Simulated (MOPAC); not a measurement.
**A workflow on CH3Cl2In (InCl2Me)**

We compute an energy scan (PM7), then a saddle-point search (PM7), then vibrational wavenumbers of CH3Cl2In (InCl2Me). 

Program for the calculation: MOPAC 23.2.5.

9 further runs of the same task are left out: 4 that didn't finish, 5 set aside as unsound or not needed.

## Step 1: The molecule

The species is CH3Cl2In (7 atoms), meant as a singlet with charge 0. SMILES: `[CH3][In]([Cl])[Cl]`. Geometry: a GFN2-xTB relaxation, a rough one for these elements and not checked as a minimum.

Bond lengths: In1–Cl2 2.308 Å, In1–Cl3 2.309 Å, In1–C4 2.230 Å, C4–H5 1.087 Å, C4–H6 1.086 Å, C4–H7 1.086 Å. Angles: Cl2–In1–Cl3 112.8°, Cl2–In1–C4 123.6°, Cl3–In1–C4 123.6°, In1–C4–H5 108.0°, In1–C4–H6 108.0°, In1–C4–H7 107.8°, H5–C4–H6 110.7°, H5–C4–H7 110.5°, H6–C4–H7 111.6°.

## Step 2: The energy along one coordinate at PM7 (scan count 25, scan kind torsion, scan relaxed yes, scan start -84.99) (run 1)

The input, mol.mop:

```
PM7 POINT=25 GNORM=0.5 STEP=15 AUX(PRECISION=9) THREADS=1
CH3Cl2In

In    0.000000  0    0.000000  0    0.000000  0   0   0   0
Cl    2.307804  1    0.000000  0    0.000000  0   1   0   0
Cl    2.309443  1  112.819530  1    0.000000  0   1   2   0
C     2.229641  1  123.550760  1 -179.898690  1   1   2   3
H     1.086870  1  108.010920  1  -84.990000 -1   4   1   2
H     1.085591  1  110.723980  1  118.050310  1   4   5   1
H     1.085951  1  111.592520  1 -123.570510  1   4   6   5
```

Command:

```sh
mopac mol.mop
```

mol.out:

```text
MOPAC v23.2.5
PM7 CALCULATION RESULTS
[...]
 *  GNORM      - EXIT WHEN GRADIENT NORM DROPS BELOW 0.500
[...]
          CARTESIAN COORDINATES
    NO.       ATOM           X           Y           Z
     1        In          0.0000      0.0000      0.0000
     2        Cl          2.3078      0.0000      0.0000
     3        Cl         -0.8957      2.1287      0.0000
     4         C         -1.2323     -1.8582      0.0033
     5         H         -1.3428     -2.1899     -1.0258
     6         H         -2.1988     -1.6187      0.4356
     7         H         -0.7062     -2.6054      0.5899
           Empirical Formula: C H3 In Cl2  =     7 atoms
      MOLECULAR POINT GROUP   :   C1
[...]
 CYCLE:     1 TIME:   0.008 TIME LEFT:  2.00D  GRAD.:    42.256 HEAT: -33.52974
[...]
 CYCLE:     3 TIME:   0.000 TIME LEFT:  2.00D  GRAD.:     0.276 HEAT: -36.94138
[...]
 * JOB ENDED NORMALLY *
[...]
```

Run time: 0.4 s. Hardware: 1 thread of Arm Neoverse V1, shared host.

## Step 3: A saddle-point search at PM7 (run 2)

The input, mol.mop:

```
pm7 cycles=150 gnorm=0.1 charge=0 ts aux(precision=6) t=10m threads=1
InCl2Me, PM7

In     0.000000 +1     0.000000 +1     0.000000 +1
Cl     2.368730 +1     0.000000 +1     0.000000 +1
Cl    -1.280840 +1     1.992540 +1     0.000000 +1
C     -1.026520 +1    -1.882160 +1    -0.006910 +1
H     -1.948820 +1    -1.831500 +1    -0.590180 +1
H     -1.289280 +1    -2.181010 +1     1.011220 +1
H     -0.402920 +1    -2.673690 +1    -0.430550 +1
```

Command:

```sh
mopac mol.mop
```

mol.out:

```text
MOPAC v23.2.5
PM7 CALCULATION RESULTS
[...]
 *  GNORM      - EXIT WHEN GRADIENT NORM DROPS BELOW 0.100
[...]
           Empirical Formula: C H3 In Cl2  =     7 atoms
      MOLECULAR POINT GROUP   :   Cs
[...]
 CYCLE:     1 TIME:   0.070 TIME LEFT: 10.00M  GRAD.:     1.187 HEAT: -36.93951
 CYCLE:     2 TIME:   0.008 TIME LEFT: 10.00M  GRAD.:     0.057 HEAT: -36.94183
[...]
     SCF FIELD WAS ACHIEVED
[...]
          FINAL HEAT OF FORMATION =        -36.94183 KCAL/MOL =    -154.56463 KJ/MOL
          COSMO AREA              =        139.13 SQUARE ANGSTROMS
          COSMO VOLUME            =        126.22 CUBIC ANGSTROMS
          GRADIENT NORM           =          0.05654          =       0.02137 PER ATOM
          IONIZATION POTENTIAL    =         11.071998 EV
          HOMO LUMO ENERGIES (EV) =        -11.072 -1.019
          NO. OF FILLED LEVELS    =         12
          MOLECULAR WEIGHT        =        200.7607         POINT GROUP:  C1
[...]
                             CARTESIAN COORDINATES
   1   In        0.000836455    -0.000540469    -0.003923160
   2   Cl        2.369505118     0.001273598     0.001594431
   3   Cl       -1.281410682     1.991051539     0.003434227
   4    C       -1.026687392    -1.882041623    -0.005924232
   5    H       -1.947742451    -1.830460467    -0.591627360
   6    H       -1.298843458    -2.171540350     1.012812308
   7    H       -0.403996486    -2.677564899    -0.422048974
           Empirical Formula: C H3 In Cl2  =     7 atoms
      MOLECULAR POINT GROUP   :   C1
[...]
 DIPOLE           X         Y         Z       TOTAL
 POINT-CHG.    -1.989    -3.640    -0.013     4.148
 HYBRID         0.366     0.679     0.012     0.771
 SUM           -1.623    -2.961    -0.000     3.376
[...]
 * JOB ENDED NORMALLY *
[...]
```

Run time: 0.1 s. Hardware: 1 thread of Arm Neoverse V1, shared host.

After the run. Bond lengths: In1–Cl2 2.369 Å, In1–Cl3 2.369 Å, In1–C4 2.144 Å, C4–H5 1.093 Å, C4–H6 1.093 Å, C4–H7 1.093 Å. Angles: Cl2–In1–Cl3 122.7°, Cl2–In1–C4 118.7°, Cl3–In1–C4 118.6°, In1–C4–H5 111.3°, In1–C4–H6 110.5°, In1–C4–H7 111.5°, H5–C4–H6 107.6°, H5–C4–H7 108.1°, H6–C4–H7 107.7°.

## Step 4: Vibrational wavenumbers at PM7 (run 3)

The input, input.mop:

```
PM7 FORCE AUX(PRECISION=6) THREADS=1
frequencies of CH3Cl2In
[CH3][In]([Cl])[Cl]
In     0.000836 1    -0.000540 1    -0.003923 1
Cl     2.369505 1     0.001274 1     0.001594 1
Cl    -1.281411 1     1.991052 1     0.003434 1
C     -1.026687 1    -1.882042 1    -0.005924 1
H     -1.947742 1    -1.830460 1    -0.591627 1
H     -1.298843 1    -2.171540 1     1.012812 1
H     -0.403996 1    -2.677565 1    -0.422049 1
```

Command:

```sh
mopac input.mop
```

input.out:

```text
MOPAC v23.2.5
PM7 CALCULATION RESULTS
[...]
           Empirical Formula: C H3 In Cl2  =     7 atoms
      MOLECULAR POINT GROUP   :   C1
[...]
 DIPOLE           X         Y         Z       TOTAL
 POINT-CHG.    -1.992    -3.638     0.011     4.148
 HYBRID         0.366     0.679     0.008     0.771
 SUM           -1.625    -2.960     0.019     3.377
          GRADIENT NORM =   0.05972
[...]
         ENERGY IS NOT MEANINGFULL. ZERO POINT ENERGY PRINTED
[...]
 FREQUENCY            -3.06         C 4 -- H 6         +34.2% (-99.9%)      0.0%
[...]
 FREQUENCY            66.53         In1 -- C 4         +30.4% (645.3%)      0.0%
[...]
 FREQUENCY          1286.83         C 4 -- H 7         +37.6% ( 56.3%)      3.1%
[...]
 FREQUENCY          2653.51         C 4 -- H 6         +65.6% ( 83.5%)     99.2%
[...]
 FREQUENCY          2657.11         C 4 -- H 7         +53.6% ( 75.6%)     98.1%
[...]
 FREQUENCY          2755.42         C 4 -- H 7         +33.9% ( 55.8%)     96.8%
[...]
           FORCE CONSTANT IN CARTESIAN COORDINATES (Millidynes/A)
    ATOM   CHEMICAL       X               Y               Z
   NUMBER   SYMBOL  FORCE CONSTANT  FORCE CONSTANT  FORCE CONSTANT
      1      In        4.090882        3.867429        0.297417
      2      Cl        2.538056        0.059838        0.013963
      3      Cl        0.777712        1.820010        0.013703
      4       C        5.394457        4.692756        5.548539
      5       H        3.021622        0.554707        1.546729
      6       H        0.750243        0.766407        3.566779
      7       H        1.676509        2.401594        1.055159
[...]
 * JOB ENDED NORMALLY *
[...]
```

It took 0.24 s on 1 thread of Arm Neoverse V1, shared host.

## Step 5: What came out

| quantity | value |
| --- | --- |
| run 1, PM7: heat of formation | -36.9 kcal/mol |
| run 2, PM7: dipole moment | 3.38 D |
| run 2, PM7: HOMO energy | -11.07 eV |
| run 2, PM7: LUMO energy | -1.02 eV |
| run 2, PM7: HOMO–LUMO gap | 10.05 eV |
| run 3, PM7: lowest harmonic wavenumber | 3i cm⁻¹ (imaginary) |
| run 3, PM7: highest harmonic wavenumber | 2755 cm⁻¹ |

What this shows: 1 mode is imaginary (lowest 3i cm⁻¹); so small a value may be numerical noise or a very soft motion.
